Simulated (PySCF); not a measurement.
# H2O2Ru (quintet) under other conditions

How does H2O2Ru (quintet) answer to another spin, charge, distance or environment?

Computed with PySCF 2.14.0. Level: method and basis as typed in the scripts.

4 further runs of the same task are left out: 1 for a known fault of the program, 3 that didn't finish.

## 1. The system as given

H2O2Ru (quintet): 5 atoms, charge 0, spin multiplicity 5.

Bond lengths: Ru1–O2 1.869 Å, Ru1–O3 1.869 Å, O2–H4 0.956 Å, O3–H5 0.956 Å. Angles: O2–Ru1–O3 179.8°, Ru1–O2–H4 123.8°, Ru1–O3–H5 123.8°.

## 2. The base run

Contents of input.py:

```python
from pyscf import gto, scf, mp

mol = gto.M(
    atom='Ru 0 0.0104 0; O -0.1175 0.0074 1.8649; O 0.1175 0.0074 -1.8649; H -0.6054 -0.6447 2.3652; H 0.6054 -0.6447 -2.3652',
    basis='def2-svp',
    ecp={'Ru': 'def2-svp'},
    charge=0,
    spin=4,
    verbose=4,
)
mf = scf.UHF(mol)
mf.level_shift = 0.3
mf.kernel()
mp.MP2(mf).kernel()
mf.dip_moment()
print('orbital energies (hartree):', [e[max(0, n-3):n+3].round(4) for e, n in zip(mf.mo_energy, mol.nelec)])
```

Command:

```bash
$ OMP_NUM_THREADS=1 python input.py
```

Its log is not repeated here.

In short: E(SCF) = -244.902279 Eh, E(MP2) − E(SCF) = -0.67887 Eh, ⟨S²⟩ = 6.016, μ = 2.11 D (of the SCF density).

No search for the lowest state was made; open d or f shells can end in a higher solution. The quintet is typed in the script; nothing here shows that it is the ground state.

## 3. Coordinates × 0.784

Variant 1 changes geometry: coordinates × 0.98 → coordinates × 0.784.

Edit input.py of step 2 so:

```diff
@@ -3,3 +3,3 @@
 mol = gto.M(
-    atom='Ru 0 0.0104 0; O -0.1175 0.0074 1.8649; O 0.1175 0.0074 -1.8649; H -0.6054 -0.6447 2.3652; H 0.6054 -0.6447 -2.3652',
+    atom='Ru 0 0.0083 0; O -0.094 0.006 1.492; O 0.094 0.006 -1.492; H -0.4844 -0.5158 1.8922; H 0.4844 -0.5158 -1.8922',
     basis='def2-svp',
```

Command:

```bash
$ OMP_NUM_THREADS=1 python input.py
```

Log:

```text
PySCF version 2.14.0

[INPUT] verbose = 4
[INPUT] num. atoms = 5
[INPUT] num. electrons = 34
[INPUT] charge = 0
[INPUT] spin (= nelec alpha-beta = 2S) = 4
[INPUT] symmetry False subgroup None
[INPUT] Mole.unit = angstrom
[INPUT] Symbol           X                Y                Z      unit          X                Y                Z       unit  Magmom
[INPUT]  1 Ru     0.000000000000   0.008300000000   0.000000000000 AA    0.000000000000   0.015684726834   0.000000000000 Bohr   0.0
[INPUT]  2 O     -0.094000000000   0.006000000000   1.492000000000 AA   -0.177634255709   0.011338356747   2.819471377851 Bohr   0.0
[INPUT]  3 O      0.094000000000   0.006000000000  -1.492000000000 AA    0.177634255709   0.011338356747  -2.819471377851 Bohr   0.0
[INPUT]  4 H     -0.484400000000  -0.515800000000   1.892200000000 AA   -0.915383334739  -0.974720735051   3.575739772902 Bohr   0.0
[INPUT]  5 H      0.484400000000  -0.515800000000  -1.892200000000 AA    0.915383334739  -0.974720735051  -3.575739772902 Bohr   0.0

nuclear repulsion = 123.962904427426
number of shells = 29
number of NR pGTOs = 119
number of NR cGTOs = 69
basis = def2-svp
ecp = {'Ru': 'def2-svp'}

******** <class 'pyscf.scf.uhf.UHF'> ********
method = UHF
initial guess = minao
damping factor = 0
level_shift factor = 0.3
DIIS = <class 'pyscf.scf.diis.CDIIS'>
diis_start_cycle = 1
diis_space = 8
diis_damp = 0
SCF conv_tol = 1e-09
SCF conv_tol_grad = None
SCF max_cycles = 50
direct_scf = True
direct_scf_tol = 1e-13
number electrons alpha = 19  beta = 15
Set gradient conv threshold to 3.16228e-05
init E= -236.395370541607
[... the frontier-level lines of each cycle are left out ...]

cycle= 1 E= -244.133619033383  delta_E= -7.74  |g|= 0.757  |ddm|= 2.75
cycle= 2 E= -244.341252951618  delta_E= -0.208  |g|= 0.237  |ddm|= 0.868
cycle= 3 E= -244.370306324032  delta_E= -0.0291  |g|= 0.0788  |ddm|= 0.287
cycle= 4 E= -244.378367272302  delta_E= -0.00806  |g|= 0.0391  |ddm|= 0.14
cycle= 5 E= -244.381050237871  delta_E= -0.00268  |g|= 0.0168  |ddm|= 0.0969
cycle= 6 E= -244.381671025749  delta_E= -0.000621  |g|= 0.00844  |ddm|= 0.0548
cycle= 7 E= -244.381842888389  delta_E= -0.000172  |g|= 0.00433  |ddm|= 0.0348
cycle= 8 E= -244.38189835418  delta_E= -5.55e-05  |g|= 0.00222  |ddm|= 0.0236
cycle= 9 E= -244.381913520377  delta_E= -1.52e-05  |g|= 0.00137  |ddm|= 0.0126
cycle= 10 E= -244.381919211509  delta_E= -5.69e-06  |g|= 0.000836  |ddm|= 0.00765
cycle= 11 E= -244.38192152507  delta_E= -2.31e-06  |g|= 0.000463  |ddm|= 0.00495
cycle= 12 E= -244.381922249961  delta_E= -7.25e-07  |g|= 0.000252  |ddm|= 0.00283
cycle= 13 E= -244.381922454197  delta_E= -2.04e-07  |g|= 0.000144  |ddm|= 0.00149
cycle= 14 E= -244.381922518134  delta_E= -6.39e-08  |g|= 7.49e-05  |ddm|= 0.000808
cycle= 15 E= -244.381922535898  delta_E= -1.78e-08  |g|= 4.12e-05  |ddm|= 0.000389
cycle= 16 E= -244.381922541017  delta_E= -5.12e-09  |g|= 2.19e-05  |ddm|= 0.000201
cycle= 17 E= -244.381922542429  delta_E= -1.41e-09  |g|= 1.19e-05  |ddm|= 9.71e-05
cycle= 18 E= -244.381922542856  delta_E= -4.27e-10  |g|= 7.23e-06  |ddm|= 4.66e-05
Extra cycle  E= -244.381922543018  delta_E= -1.62e-10  |g|= 4.69e-06  |ddm|= 2.82e-05
converged SCF energy = -244.381922543018  <S^2> = 6.0118464  2S+1 = 5.0047363

******** <class 'pyscf.mp.ump2.UMP2'> ********
nocc = (np.int64(19), np.int64(15)), nmo = (69, 69)
E(UMP2) = -245.08125940671  E_corr = -0.699336863691386
E(SCS-UMP2) = -245.027746698193  E_corr = -0.645824155174916
E_corr(same-spin) = -0.223130862986246
E_corr(oppo-spin) = -0.47620600070514
Dipole moment(X, Y, Z, Debye):  0.00000, -1.47942, -0.00000
orbital energies (hartree): [array([-0.3265, -0.3187, -0.2864,  0.0752,  0.077 ,  0.128 ]), array([-0.5289, -0.459 , -0.3576,  0.0349,  0.1038,  0.1061])]
```

Run time: 3.2 s. Hardware: 1 thread of Arm Neoverse N1, shared host.

Result: E(SCF) = -244.381923 Eh (+14.1596 eV from the base), E(MP2) − E(SCF) = -0.69934 Eh, ⟨S²⟩ = 6.012, μ = 1.48 D (of the SCF density).

## 4. Nonet

Variant 2 changes spin (2S): 4 → 8.

Edit input.py of step 2 so:

```diff
@@ -7,3 +7,3 @@
     charge=0,
-    spin=4,
+    spin=8,
     verbose=4,
```

Command:

```bash
$ OMP_NUM_THREADS=1 python input.py
```

Log:

```text
[... 6 set-up lines left out, the same as in an earlier log ...]
[INPUT] spin (= nelec alpha-beta = 2S) = 8
[... 3 set-up lines left out, the same as in an earlier log ...]
[INPUT]  1 Ru     0.000000000000   0.010400000000   0.000000000000 AA    0.000000000000   0.019653151695   0.000000000000 Bohr   0.0
[INPUT]  2 O     -0.117500000000   0.007400000000   1.864900000000 AA   -0.222042819636   0.013983973322   3.524150249701 Bohr   0.0
[INPUT]  3 O      0.117500000000   0.007400000000  -1.864900000000 AA    0.222042819636   0.013983973322  -3.524150249701 Bohr   0.0
[INPUT]  4 H     -0.605400000000  -0.644700000000   2.365200000000 AA   -1.144040195812  -1.218306432507   4.469580229821 Bohr   0.0
[INPUT]  5 H      0.605400000000  -0.644700000000  -2.365200000000 AA    1.144040195812  -1.218306432507  -4.469580229821 Bohr   0.0
[... 1 set-up line left out, the same as in an earlier log ...]
nuclear repulsion = 99.1761418654423
[... 20 set-up lines left out, the same as in an earlier log ...]
number electrons alpha = 21  beta = 13
[... 1 set-up line left out, the same as in an earlier log ...]
init E= -234.806430600134
[... the frontier-level lines of each cycle are left out ...]

cycle= 1 E= -244.305156285713  delta_E= -9.5  |g|= 0.58  |ddm|= 3.05
cycle= 2 E= -244.412266103559  delta_E= -0.107  |g|= 0.162  |ddm|= 0.436
cycle= 3 E= -244.451065078448  delta_E= -0.0388  |g|= 0.107  |ddm|= 0.261
cycle= 4 E= -244.476265809251  delta_E= -0.0252  |g|= 0.0778  |ddm|= 0.248
cycle= 5 E= -244.492708870407  delta_E= -0.0164  |g|= 0.0604  |ddm|= 0.212
cycle= 6 E= -244.510306440609  delta_E= -0.0176  |g|= 0.0418  |ddm|= 0.301
cycle= 7 E= -244.518253846859  delta_E= -0.00795  |g|= 0.0331  |ddm|= 0.196
cycle= 8 E= -244.523825945055  delta_E= -0.00557  |g|= 0.0276  |ddm|= 0.175
cycle= 9 E= -244.528648756012  delta_E= -0.00482  |g|= 0.0233  |ddm|= 0.183
cycle= 10 E= -244.532654841453  delta_E= -0.00401  |g|= 0.02  |ddm|= 0.183
[... 27 lines of further cycles left out ...]
cycle= 38 E= -244.539384698118  delta_E= -5.51e-08  |g|= 8.4e-05  |ddm|= 0.000514
cycle= 39 E= -244.539384761751  delta_E= -6.36e-08  |g|= 8.17e-05  |ddm|= 0.000681
cycle= 40 E= -244.539384780628  delta_E= -1.89e-08  |g|= 7.19e-05  |ddm|= 0.000368
cycle= 41 E= -244.539384851959  delta_E= -7.13e-08  |g|= 7.96e-05  |ddm|= 0.000861
cycle= 42 E= -244.53938490063  delta_E= -4.87e-08  |g|= 8.01e-05  |ddm|= 0.00086
cycle= 43 E= -244.539384917926  delta_E= -1.73e-08  |g|= 5.51e-05  |ddm|= 0.000454
cycle= 44 E= -244.539384935809  delta_E= -1.79e-08  |g|= 4.99e-05  |ddm|= 0.000542
cycle= 45 E= -244.539384941565  delta_E= -5.76e-09  |g|= 3.12e-05  |ddm|= 0.00026
cycle= 46 E= -244.539384944378  delta_E= -2.81e-09  |g|= 2.06e-05  |ddm|= 0.000184
cycle= 47 E= -244.53938494537  delta_E= -9.92e-10  |g|= 1.2e-05  |ddm|= 8.59e-05
Extra cycle  E= -244.539384945728  delta_E= -3.59e-10  |g|= 8.46e-06  |ddm|= 4.42e-05
converged SCF energy = -244.539384945728  <S^2> = 20.027629  2S+1 = 9.0061377

******** <class 'pyscf.mp.ump2.UMP2'> ********
nocc = (np.int64(21), np.int64(13)), nmo = (69, 69)
E(UMP2) = -245.137475226821  E_corr = -0.5980902810931
E(SCS-UMP2) = -245.093450103181  E_corr = -0.554065157452428
E_corr(same-spin) = -0.188819053683799
E_corr(oppo-spin) = -0.409271227409301
Dipole moment(X, Y, Z, Debye):  0.00000,  0.49460, -0.00000
orbital energies (hartree): [array([-0.5263, -0.1893, -0.1591,  0.0172,  0.067 ,  0.1797]), array([-0.6378, -0.6181, -0.4453, -0.0656,  0.0061,  0.0537])]
```

Wall time 4.4 s (1 thread of Arm Neoverse N1, shared host).

Outcome: E(SCF) = -244.539385 Eh (+9.8749 eV from the base), E(MP2) − E(SCF) = -0.59809 Eh, ⟨S²⟩ = 20.028, μ = 0.49 D (reversed against the base) (of the SCF density).

This is not the lowest spin state: the same input with spin=4 ends 9.87 eV lower.

## 5. Coordinates × 0.862

Variant 3 changes geometry: coordinates × 0.98 → coordinates × 0.862.

Edit input.py of step 2 so:

```diff
@@ -3,3 +3,3 @@
 mol = gto.M(
-    atom='Ru 0 0.0104 0; O -0.1175 0.0074 1.8649; O 0.1175 0.0074 -1.8649; H -0.6054 -0.6447 2.3652; H 0.6054 -0.6447 -2.3652',
+    atom='Ru 0 0.0091 0; O -0.1034 0.0066 1.6404; O 0.1034 0.0066 -1.6404; H -0.5325 -0.5671 2.0804; H 0.5325 -0.5671 -2.0804',
     basis='def2-svp',
```

Command:

```bash
$ OMP_NUM_THREADS=1 python input.py
```

Log:

```text
[... 10 set-up lines left out, the same as in an earlier log ...]
[INPUT]  1 Ru     0.000000000000   0.009100000000   0.000000000000 AA    0.000000000000   0.017196507734   0.000000000000 Bohr   0.0
[INPUT]  2 O     -0.103400000000   0.006600000000   1.640400000000 AA   -0.195397681280   0.012472192422   3.099906734737 Bohr   0.0
[INPUT]  3 O      0.103400000000   0.006600000000  -1.640400000000 AA    0.195397681280   0.012472192422  -3.099906734737 Bohr   0.0
[INPUT]  4 H     -0.532500000000  -0.567100000000   2.080400000000 AA   -1.006279161331  -1.071663685241   3.931386229545 Bohr   0.0
[INPUT]  5 H      0.532500000000  -0.567100000000  -2.080400000000 AA    1.006279161331  -1.071663685241  -3.931386229545 Bohr   0.0
[... 1 set-up line left out, the same as in an earlier log ...]
nuclear repulsion = 112.749282826984
[... 22 set-up lines left out, the same as in an earlier log ...]
init E= -235.604619839846
[... the frontier-level lines of each cycle are left out ...]

cycle= 1 E= -244.475763244874  delta_E= -8.87  |g|= 0.745  |ddm|= 2.44
cycle= 2 E= -244.691607683569  delta_E= -0.216  |g|= 0.237  |ddm|= 0.739
cycle= 3 E= -244.726143181529  delta_E= -0.0345  |g|= 0.0903  |ddm|=  0.3
cycle= 4 E= -244.737874891297  delta_E= -0.0117  |g|= 0.0472  |ddm|= 0.166
cycle= 5 E= -244.742145247138  delta_E= -0.00427  |g|= 0.0207  |ddm|= 0.116
cycle= 6 E= -244.743116721659  delta_E= -0.000971  |g|= 0.01  |ddm|= 0.0508
cycle= 7 E= -244.743362862239  delta_E= -0.000246  |g|= 0.00488  |ddm|= 0.028
cycle= 8 E= -244.743423020506  delta_E= -6.02e-05  |g|= 0.00214  |ddm|= 0.0161
cycle= 9 E= -244.743435130244  delta_E= -1.21e-05  |g|= 0.00115  |ddm|= 0.00834
cycle= 10 E= -244.743438140812  delta_E= -3.01e-06  |g|= 0.000597  |ddm|= 0.00452
cycle= 11 E= -244.743439044769  delta_E= -9.04e-07  |g|= 0.000315  |ddm|= 0.00262
cycle= 12 E= -244.743439333811  delta_E= -2.89e-07  |g|= 0.000169  |ddm|= 0.00154
cycle= 13 E= -244.743439427801  delta_E= -9.4e-08  |g|= 9.7e-05  |ddm|= 0.000862
cycle= 14 E= -244.743439461507  delta_E= -3.37e-08  |g|= 5.8e-05  |ddm|= 0.000502
cycle= 15 E= -244.743439474572  delta_E= -1.31e-08  |g|= 3.91e-05  |ddm|= 0.000277
cycle= 16 E= -244.743439481434  delta_E= -6.86e-09  |g|= 2.51e-05  |ddm|= 0.000195
cycle= 17 E= -244.743439484572  delta_E= -3.14e-09  |g|= 1.72e-05  |ddm|= 0.00012
cycle= 18 E= -244.743439486318  delta_E= -1.75e-09  |g|= 1.22e-05  |ddm|= 9.17e-05
cycle= 19 E= -244.743439487298  delta_E= -9.81e-10  |g|= 8.17e-06  |ddm|= 7.72e-05
Extra cycle  E= -244.743439487458  delta_E= -1.6e-10  |g|= 5.96e-06  |ddm|= 1.87e-05
converged SCF energy = -244.743439487458  <S^2> = 6.0131501  2S+1 = 5.0052573

******** <class 'pyscf.mp.ump2.UMP2'> ********
nocc = (np.int64(19), np.int64(15)), nmo = (69, 69)
E(UMP2) = -245.43238581471  E_corr = -0.688946327251836
E(SCS-UMP2) = -245.382928485539  E_corr = -0.639488998081208
E_corr(same-spin) = -0.216053763024226
E_corr(oppo-spin) = -0.47289256422761
Dipole moment(X, Y, Z, Debye):  0.00000, -1.84463,  0.00000
orbital energies (hartree): [array([-0.3793, -0.3715, -0.3252,  0.075 ,  0.0784,  0.1199]), array([-0.4992, -0.4684, -0.376 ,  0.0298,  0.1031,  0.1036])]
```

Run time: 3.3 s. Hardware: 1 thread of Arm Neoverse N1, shared host.

This run: E(SCF) = -244.743439 Eh (+4.3222 eV from the base), E(MP2) − E(SCF) = -0.68895 Eh, ⟨S²⟩ = 6.013, μ = 1.84 D (of the SCF density).

## 6. Side by side

```tsv
run	E(SCF) (hartree)	from base (eV)	cycles	gap, α spin (eV)	SCF dipole (D)	after the SCF
base	-244.902279	0	22	12.32	2.11	MP2 correlation -18.473 eV
coordinates × 0.784	-244.381923	+14.1596	18	9.84	1.48	MP2 correlation -19.030 eV
nonet	-244.539385	+9.8749	47	4.80	0.49	MP2 correlation -16.275 eV
coordinates × 0.862	-244.743439	+4.3222	19	10.89	1.84	MP2 correlation -18.747 eV
```

Of the runs whose energies can be compared, “coordinates × 0.784” moves the SCF energy most (+14.160 eV). The nonet solution found lies 9.87 eV above the base quintet at this geometry and level. With coordinates × 0.784 the frontier gap moves by over 1.5 eV, which can mean another electronic state rather than the bond length alone.
